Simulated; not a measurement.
# Be3S: a trial structure relaxed, part 2 of 3

Where does Be3S go from the start given, anti-BiF3 (D0_3) type (Fm-3m, No. 225)?

DFT PBE, scalar-relativistic, plane waves, PAW. Earlier steps stand in the parts before.

**4. The relaxation**

The input, input.yaml:

```yaml
crystal:
  lattice:
    - [0.0, 2.7815849074, 2.7815849074]
    - [2.7815849074, 0.0, 2.7815849074]
    - [2.7815849074, 2.7815849074, 0.0]
  atoms:
    - { symbol: Be, position: [0.5, 0.5, 0.5] }
    - { symbol: Be, position: [0.25, 0.25, 0.25] }
    - { symbol: Be, position: [0.75, 0.75, 0.75] }
    - { symbol: S, position: [0.0, 0.0, 0.0] }
basis:
  ecutwfc: 420
kpoints:
  mp_grid: { grid: [14, 14, 14] }
hamiltonian:
  xc: pbe
scf:
  occupations: { method: gaussian, width: 0.1 }
output:
  forces: true
  stress: true
  eigenvalues: true
relax:
  adjacent_minimum: "off"
  f_tol: 0.01
  max_steps: 80
  cell: { stress_tol: 0.05 }
```

On the command line:

```sh
$ dft run input.yaml --threads 1 --pin off --max-ram 2560MiB --backend cpu --events-out ev --progress --plain --runs-dir out
```

Log:

```text
Warning: RAYON_NUM_THREADS=1 ignored (pool sized by the plan → 1); use --threads N
Engine: dft, aarch64-unknown-linux-gnu
Pseudopotentials: kind: paw
Pseudopotential: Be, paw, valence charge 2, recommended cutoff 420 eV (normal), Be.paw
Pseudopotential: S, paw, valence charge 6, recommended cutoff 420 eV (normal), S.paw
Functional definition: PBE
  parameter kappa = 0.804
  parameter beta = 0.06672455060314922
  exchange = pbe_x(kappa = kappa, mu = beta*pi^2/3)
  correlation = pbe_c(beta = beta)
Crystal: 4 atoms, lattice volume = 43.043 Å³
Basis set: ecut = 420 eV, 869 PW (Γ), exchange–correlation on 54×54×54 points (8 copies of the dense FFT grid, shifted against one another)
Bands: 10, of which v1, the nominal top of the filled ones, is band 6 counted from 1 (5 counted from 0)
Symmetry: 48 space group operations
Space group: Fm-3m (ITA 225), of the structure as read, at distance tolerance 3.5e-5 Å
k-points: 104 of 2744
Non-local potential: Be, projectors of the file, l = 0: 2, l = 1: 2, l = 2: 1
Non-local potential: S, projectors of the file, l = 0: 2, l = 1: 2, l = 2: 2
PAW form: soft (Blöchl's): semilocal exchange-correlation on the pseudo side does not see the compensation charge
PAW one-centre angular grid: Be, 110 points (default); XC on 64 Gauss nodes
PAW one-centre angular grid: S, 110 points (default); XC on 64 Gauss nodes
Initial density: superposition of atomic densities (neutral atoms: chi_scale 0, normalization atom), corrected by the library's trained network
Initial wavefunctions: pseudopotential atomic-orbital guess
Functional: x = pbe(κ = 0.804, μ = 0.2195149727645171), c = pbe(β = 0.06672455060314922)
SCF iter   1: F=—  HF=-1177.120603 eV  |F-HF|=—  |Δ(HF+E_count)|=         —  Δρ=3.26e-3  dr2=7.72e-3  ethr=1.77e-3  ⟨swp⟩=5.1  Hψ=6942  notcnv=0
preconditioner: auto → none  [metal: Δε(μ)=0.046 eV  Ē_g=8.986 eV  σ=0.100 eV  W_gap=0.25  n_scr=8 (ndim 8)  ℏωp=19.6 eV  f_vac=0.000  D(μ)=1.74/eV (n_scr^D=14)  sad-step TF]
SCF iter   2: F=—  HF=-1177.118150 eV  |F-HF|=—  |Δ(HF+E_count)|=   2.45e-3  Δρ=1.42e-3  dr2=1.32e-3  ethr=6.43e-5  ⟨swp⟩=1.0  Hψ=1877  notcnv=0
SCF iter   3: F=—  HF=-1177.117806 eV  |F-HF|=—  |Δ(HF+E_count)|=   3.44e-4  Δρ=2.33e-4  dr2=2.83e-5  ethr=1.10e-5  ⟨swp⟩=2.5  Hψ=1662  notcnv=0
SCF iter   4: F=—  HF=-1177.117748 eV  |F-HF|=—  |Δ(HF+E_count)|=   5.82e-5  Δρ=6.62e-5  dr2=1.86e-6  ethr=2.36e-7  ⟨swp⟩=2.6  Hψ=1569  notcnv=0
iter 5 did not close the SCF: its close was put off for the readings that it lacked (scf_convergence_deferred on its scf_iter line)
SCF iter   5: F=-1177.117747 eV  HF=-1177.117747 eV  |F-HF|=2.01e-9  |Δ(HF+E_count)|=   6.23e-7  Δρ=8.14e-6  dr2=1.26e-8  ethr=1.55e-8  ⟨swp⟩=2.8  Hψ=1561  notcnv=0
SCF iter   6: F=-1177.117747 eV  HF=-1177.117747 eV  |F-HF|=8.91e-11  |Δ(HF+E_count)|=  2.90e-10  Δρ=6.86e-7  dr2=2.04e-10  ethr=1.05e-10  ⟨swp⟩=1.2  Hψ=3234  notcnv=0
SCF 1 converged in 6 iterations: F = -1177.117747 eV  dr2 = 2.04e-10
relax step   1: F+E_penalty+E_count = -1177.11774748 eV  Δ(F+E_penalty+E_count) = +0.000e0 eV  max|allowed force component| = 4.626e-17 eV/Å  Δτ_max = 0.0000 Å  P = -2.824 GPa  Ω = 43.043 Å³  (6 SCF iters, dr2 threshold 1.00e-7 eV, accepted)
Crystal: 4 atoms, lattice volume = 42.018 Å³
Initial density: handed on by an earlier stage of this run
Initial wavefunctions: those handed on with the density
iter 1 solved again at ethr=2.12e-5 eV; its pass at ethr=3.10e-3 eV (dr2=2.55e-3 eV) is discarded
SCF iter   1: F=—  HF=-1177.131387 eV  |F-HF|=—  |Δ(HF+E_count)|=         —  Δρ=1.72e-3  dr2=2.47e-3  ethr=2.12e-5  ⟨swp⟩=1.0  Hψ=7209  notcnv=0
preconditioner: auto → none  [metal: Δε(μ)=0.005 eV  Ē_g=9.117 eV  σ=0.100 eV  W_gap=0.03  n_scr=8 (ndim 8)  ℏωp=19.8 eV  f_vac=0.000  D(μ)=1.64/eV (n_scr^D=14)]
SCF iter   2: F=—  HF=-1177.130637 eV  |F-HF|=—  |Δ(HF+E_count)|=   7.50e-4  Δρ=6.52e-4  dr2=2.83e-4  ethr=2.06e-5  ⟨swp⟩=2.2  Hψ=1598  notcnv=0
SCF iter   3: F=—  HF=-1177.130502 eV  |F-HF|=—  |Δ(HF+E_count)|=   1.36e-4  Δρ=1.52e-4  dr2=5.94e-6  ethr=2.36e-6  ⟨swp⟩=2.5  Hψ=1629  notcnv=0
SCF iter   4: F=-1177.130494 eV  HF=-1177.130494 eV  |F-HF|=5.25e-8  |Δ(HF+E_count)|=   7.81e-6  Δρ=1.29e-5  dr2=3.75e-8  ethr=3.33e-9  ⟨swp⟩=5.5  Hψ=5226  notcnv=0
SCF 2 converged in 4 iterations: F = -1177.130494 eV  dr2 = 3.75e-8
relax step   2: F+E_penalty+E_count = -1177.13049368 eV  Δ(F+E_penalty+E_count) = -1.275e-2 eV  max|allowed force component| = 5.435e-17 eV/Å  Δτ_max = 0.0000 Å  P = -1.061 GPa  Ω = 42.018 Å³  energy of the carried Pulay correction = +1.818e-4 eV  (4 SCF iters, dr2 threshold 4.00e-7 eV, accepted)
Crystal: 4 atoms, lattice volume = 41.424 Å³
iter 1 solved again at ethr=6.97e-6 eV; its pass at ethr=3.10e-3 eV (dr2=8.36e-4 eV) is discarded
SCF iter   1: F=—  HF=-1177.132778 eV  |F-HF|=—  |Δ(HF+E_count)|=         —  Δρ=1.00e-3  dr2=8.15e-4  ethr=6.97e-6  ⟨swp⟩=1.0  Hψ=7005  notcnv=0
preconditioner: auto → none  [metal: Δε(μ)=0.016 eV  Ē_g=9.195 eV  σ=0.100 eV  W_gap=0.09  n_scr=8 (ndim 8)  ℏωp=20.0 eV  f_vac=0.000  D(μ)=1.59/eV (n_scr^D=14)]
SCF iter   2: F=—  HF=-1177.132525 eV  |F-HF|=—  |Δ(HF+E_count)|=   2.53e-4  Δρ=3.71e-4  dr2=8.77e-5  ethr=6.79e-6  ⟨swp⟩=2.1  Hψ=1595  notcnv=0
SCF iter   3: F=—  HF=-1177.132459 eV  |F-HF|=—  |Δ(HF+E_count)|=   6.59e-5  Δρ=9.26e-5  dr2=2.04e-6  ethr=7.31e-7  ⟨swp⟩=2.5  Hψ=1629  notcnv=0
SCF iter   4: F=-1177.132456 eV  HF=-1177.132456 eV  |F-HF|=1.65e-8  |Δ(HF+E_count)|=   2.92e-6  Δρ=7.73e-6  dr2=1.25e-8  ethr=3.33e-9  ⟨swp⟩=5.0  Hψ=5109  notcnv=0
SCF 3 converged in 4 iterations: F = -1177.132456 eV  dr2 = 1.25e-8
relax step   3: F+E_penalty+E_count = -1177.13245613 eV  Δ(F+E_penalty+E_count) = -1.962e-3 eV  max|allowed force component| = 1.480e-16 eV/Å  Δτ_max = 0.0000 Å  P = +0.074 GPa  Ω = 41.424 Å³  energy of the carried Pulay correction = +2.892e-4 eV  (4 SCF iters, dr2 threshold 4.00e-7 eV, accepted)
Crystal: 4 atoms, lattice volume = 41.460 Å³
iter 1 solved again at ethr=2.53e-8 eV; its pass at ethr=3.10e-3 eV (dr2=3.03e-6 eV) is discarded
SCF iter   1: F=—  HF=-1177.132496 eV  |F-HF|=—  |Δ(HF+E_count)|=         —  Δρ=5.98e-5  dr2=2.97e-6  ethr=2.53e-8  ⟨swp⟩=1.0  Hψ=7016  notcnv=0
preconditioner: auto → none  [metal: Δε(μ)=0.004 eV  Ē_g=9.199 eV  σ=0.100 eV  W_gap=0.02  n_scr=8 (ndim 8)  ℏωp=20.0 eV  f_vac=0.000  D(μ)=1.61/eV (n_scr^D=14)]
SCF iter   2: F=—  HF=-1177.132458 eV  |F-HF|=—  |Δ(HF+E_count)|=   3.75e-5  Δρ=2.12e-5  dr2=3.04e-7  ethr=2.48e-8  ⟨swp⟩=2.1  Hψ=1591  notcnv=0
SCF iter   3: F=-1177.132458 eV  HF=-1177.132458 eV  |F-HF|=5.71e-9  |Δ(HF+E_count)|=   9.92e-8  Δρ=4.01e-6  dr2=4.98e-9  ethr=1.14e-10  ⟨swp⟩=2.8  Hψ=3999  notcnv=0
SCF 4 converged in 3 iterations: F = -1177.132458 eV  dr2 = 4.98e-9
relax step   4: F+E_penalty+E_count = -1177.13245817 eV  Δ(F+E_penalty+E_count) = -2.044e-6 eV  max|allowed force component| = 1.110e-16 eV/Å  Δτ_max = 0.0000 Å  P = +0.002 GPa  Ω = 41.460 Å³  energy of the carried Pulay correction = +2.825e-4 eV  (3 SCF iters, dr2 threshold 1.37e-8 eV, accepted)
Initial wavefunctions: pseudopotential atomic-orbital guess (no wavefunctions were taken with the density)
iter 1 solved again at ethr=1.66e-8 eV; its pass at ethr=3.10e-3 eV (dr2=1.99e-6 eV) is discarded
SCF iter   1: F=—  HF=-1177.132236 eV  |F-HF|=—  |Δ(HF+E_count)|=         —  Δρ=1.84e-5  dr2=2.31e-8  ethr=1.66e-8  ⟨swp⟩=3.2  Hψ=9953  notcnv=0
preconditioner: auto → none  [metal: Δε(μ)=0.004 eV  Ē_g=9.199 eV  σ=0.100 eV  W_gap=0.02  n_scr=8 (ndim 8)  ℏωp=20.0 eV  f_vac=0.000  D(μ)=1.60/eV (n_scr^D=14)]
SCF iter   2: F=—  HF=-1177.132199 eV  |F-HF|=—  |Δ(HF+E_count)|=   3.67e-5  Δρ=9.24e-6  dr2=4.54e-9  ethr=1.92e-10  ⟨swp⟩=2.0  Hψ=1678  notcnv=0
SCF iter   3: F=—  HF=-1177.132200 eV  |F-HF|=—  |Δ(HF+E_count)|=   3.04e-8  Δρ=1.73e-6  dr2=4.76e-10  ethr=3.79e-11  ⟨swp⟩=2.0  Hψ=1574  notcnv=0
SCF iter   4: F=-1177.132200 eV  HF=-1177.132200 eV  |F-HF|=3.75e-11  |Δ(HF+E_count)|=  8.57e-10  Δρ=4.61e-7  dr2=3.54e-11  ethr=1.00e-12  ⟨swp⟩=2.6  Hψ=3849  notcnv=0
SCF 5 converged in 4 iterations: F = -1177.132200 eV  dr2 = 3.54e-11
relax step   5: F+E_penalty+E_count = -1177.13219952 eV  Δ(F+E_penalty+E_count) = +2.586e-4 eV  max|allowed force component| = 1.388e-16 eV/Å  Δτ_max = 0.0000 Å  P = -0.003 GPa  Ω = 41.460 Å³  stress off target by 2.69e-3 GPa  SCF on the basis re-selected at this cell (its energy is not comparable with the rows above)  (4 SCF iters)
basis re-selected at this cell: Δ(F+E_penalty+E_count) = +2.586e-4 eV, ΔP = -0.005 GPa vs the last step (what re-selecting the basis moved, of the pressure what is left beyond the Pulay correction that the steps carried, after the strain that the cell walked since its last selection, with what the two solves' SCF thresholds leave and, on support functions, any second-order correction that the steps lacked; it is no measure of the basis error at this ecutwfc). This SCF's stress stands 2.69e-3 GPa from its target on what of the cell is left free (relax.cell.stress_tol is 5.00e-2 GPa) and its largest allowed force component is 1.39e-16 eV/Å (relax.f_tol is 1.00e-2 eV/Å): within both
SCF converged after 4 iterations
Free energy (F): -1177.132200 eV
Harris-Foulkes:  -1177.132200 eV  (|F-HF|=3.75e-11)
Internal energy: -1177.124176 eV  (E = F + TS)
E sigma→0 (E₀):  -1177.128188 eV
Entropy (-TS):   -0.008023 eV (-2.006 meV/atom)
Fermi energy:    9.024080 eV
--- Per-component energies (eV) ---
  E_band       = 30.147224
  E_kinetic    = 163.552578
  E_local      = -79.068975  (includes V_loc(G=0)·N_el)
  E_nonlocal   = 43.408649
  E_hartree    = 29.500167
  E_xc         = -154.547553
  E_vxc        = -147.649412  (∫ρ·V_xc dr)
  E_paw        = -778.615851  (= ΣΔE_a)
  E_vpaw       = -9.095910  (= ΣTr[D̂ρ^β])
  E_aug_tail   = 0.000000  (compensation charges beyond the density's cutoff)
  E_ewald      = -401.353192
  E_smearing   = -0.008023  (= −TS)
  E_closure    = -0.000000  (closes the sum)
  Σ components = -1177.132200   (vs F -1177.132200, Δ=0.00e0)
--- Forces (eV/Å), atoms counted from 1 ---
  atom   1  Be     0.00000000    -0.00000000    -0.00000000
  atom   2  Be     0.00000000     0.00000000    -0.00000000
  atom   3  Be    -0.00000000    -0.00000000     0.00000000
  atom   4  S      0.00000000    -0.00000000    -0.00000000
  max |Σ_I F_I| component: 1.11e-16 eV/Å
--- Stress (GPa, compression-positive) ---
       -0.002685      -0.000000      -0.000000
       -0.000000      -0.002685       0.000000
       -0.000000      -0.000000      -0.002685
  P = ⅓ Tr σ = -0.0027 GPa (-0.027 kbar)
--- Band table (eV; the first three rows and the last of 104) ---
  k-point 0: bands = ["-7.3117", "4.5990", "4.5990", "4.5990", "5.7555", "8.6442", "8.6442", "8.6442", "11.4731", "11.4731"]
  k-point 1: bands = ["-7.2719", "3.9460", "4.5428", "4.5428", "6.1995", "8.7453", "8.7453", "8.7702", "11.2544", "11.2544"]
  k-point 2: bands = ["-7.1559", "2.8951", "4.4022", "4.4022", "6.6154", "8.9163", "8.9163", "9.1729", "10.9510", "10.9510"]
  k-point 103: bands = ["-5.8802", "0.7249", "1.1262", "1.4321", "7.6249", "9.1048", "9.9693", "11.2506", "13.4155", "13.8527"]
--- Relaxed structure (4 steps of the walk, 4 accepted, 1 SCFs on fresh bases) ---
  F+E_penalty+E_count = -1177.13219952 eV   max|allowed force component| = 1.388e-16 eV/Å   (the final SCF, on the basis selected at the relaxed cell)
  cell:  # Å, volume = 41.4604 Å³
    - [-2.675070313815202e-34, 2.7470575064211453, 2.7470575064211453]
    - [2.7470575064211453, -1.0541050896507734e-33, 2.7470575064211453]
    - [2.7470575064211453, 2.7470575064211453, -6.846906169203449e-34]
  atoms:
    - { symbol: Be, position: [0.5, 0.5, 0.5] }
    - { symbol: Be, position: [0.25, 0.25, 0.25] }
    - { symbol: Be, position: [0.7500000000000001, 0.7500000000000001, 0.7500000000000001] }
    - { symbol: S, position: [-9.94403070859464e-35, 1.0845574743825342e-34, -8.925285948783946e-36] }
```

Wall time 16 s (1 thread of Arm Neoverse V1, shared host); peak memory 0.33 GiB.

Step by step:

```
step  E - E(step 1) (eV/cell)  largest force component (eV/Å)  pressure (GPa)  volume (Å³)
   1                   0.0000                          0.0000           -2.82        43.04
   2                  -0.0127                          0.0000           -1.06        42.02
   3                  -0.0147                          0.0000            0.07        41.42
   4                  -0.0147                          0.0000            0.00        41.46
   5                  -0.0145                          0.0000            0.00        41.46
```

Step 1 is the start. Step 5 repeats the geometry before it on a plane-wave basis chosen anew for that cell, so its energy need not be comparable with the rows above.

Lengths and angles in the start's conventional setting:

|  | before | after | change |
| --- | --- | --- | --- |
| a (Å) | 5.563 | 5.494 | -1.2 % |
| b (Å) | 5.563 | 5.494 | -1.2 % |
| c (Å) | 5.563 | 5.494 | -1.2 % |
| volume (Å³/atom) | 10.76 | 10.37 | -3.7 % |
| shortest distance (Å) | 2.409 | 2.379 | -1.2 % |
| space group (0.01 Å) | Fm-3m | Fm-3m | same |

Forces and stress were held to the start's 48 operations: a distortion of lower symmetry was not tested.

**5. Stability test: the unmoved cell on a coarse mesh**

The input, input.yaml:

```yaml
crystal:
  lattice:
    - [0.0, 2.7470575064, 2.7470575064]
    - [2.7470575064, 2.7470575064, 0.0]
    - [-2.7470575064, 5.4941150128, -2.7470575064]
  atoms:
    - { symbol: Be, position: [0.75, 0.75, 0.75] }
    - { symbol: Be, position: [0.25, 0.25, 0.25] }
    - { symbol: Be, position: [0.375, 0.375, 0.875] }
    - { symbol: Be, position: [0.875, 0.875, 0.375] }
    - { symbol: Be, position: [0.125, 0.125, 0.625] }
    - { symbol: Be, position: [0.625, 0.625, 0.125] }
    - { symbol: S, position: [0.0, 0.0, 1.0] }
    - { symbol: S, position: [0.5, 0.5, 0.5] }
basis:
  ecutwfc: 420
kpoints:
  mp_grid: { grid: [8, 8, 8] }
hamiltonian:
  xc: pbe
scf:
  occupations: { method: gaussian, width: 0.1 }
output:
  forces: true
  stress: true
  eigenvalues: true
```

On the command line:

```sh
$ dft run input.yaml --threads 1 --pin off --max-ram 2560MiB --backend cpu --events-out ev --progress --plain --runs-dir out
```

Log (excerpt; [...] marks lines left out):

```text
Warning: RAYON_NUM_THREADS=1 ignored (pool sized by the plan → 1); use --threads N
[...]
Pseudopotentials: kind: paw
Pseudopotential: Be, paw, valence charge 2, recommended cutoff 420 eV (normal), Be.paw
Pseudopotential: S, paw, valence charge 6, recommended cutoff 420 eV (normal), S.paw
Functional definition: PBE
[...]
Crystal: 8 atoms, lattice volume = 82.921 Å³
[...]
  atom   8  S     -0.00000000    -0.00000000    -0.00000000
[...]
--- Stress (GPa, compression-positive) ---
        0.079720       0.110407      -0.110407
        0.110407       0.079720       0.110407
       -0.110407       0.110407       0.079720
  P = ⅓ Tr σ = 0.0797 GPa (0.797 kbar)
--- Band table (eV; the first three rows and the last of 65) ---
  k-point 0: bands = ["-7.3106", "-6.2714", "-0.5118", "3.8711", "3.8711", "4.5971", "4.6016", "4.6016", "5.7547", "6.6001", "7.7934", "7.7934", "8.6455", "8.6456", "8.6456", "11.1429", "11.4686", "11.4686", "11.4743", "14.7691"]
[...]
```

It took 6.8 s on 1 thread of Arm Neoverse V1, shared host; peak memory 0.37 GiB.

The cell is 2 times the relaxed one, so that distortions of longer period can show.

(Continued in part 3 of 3.)
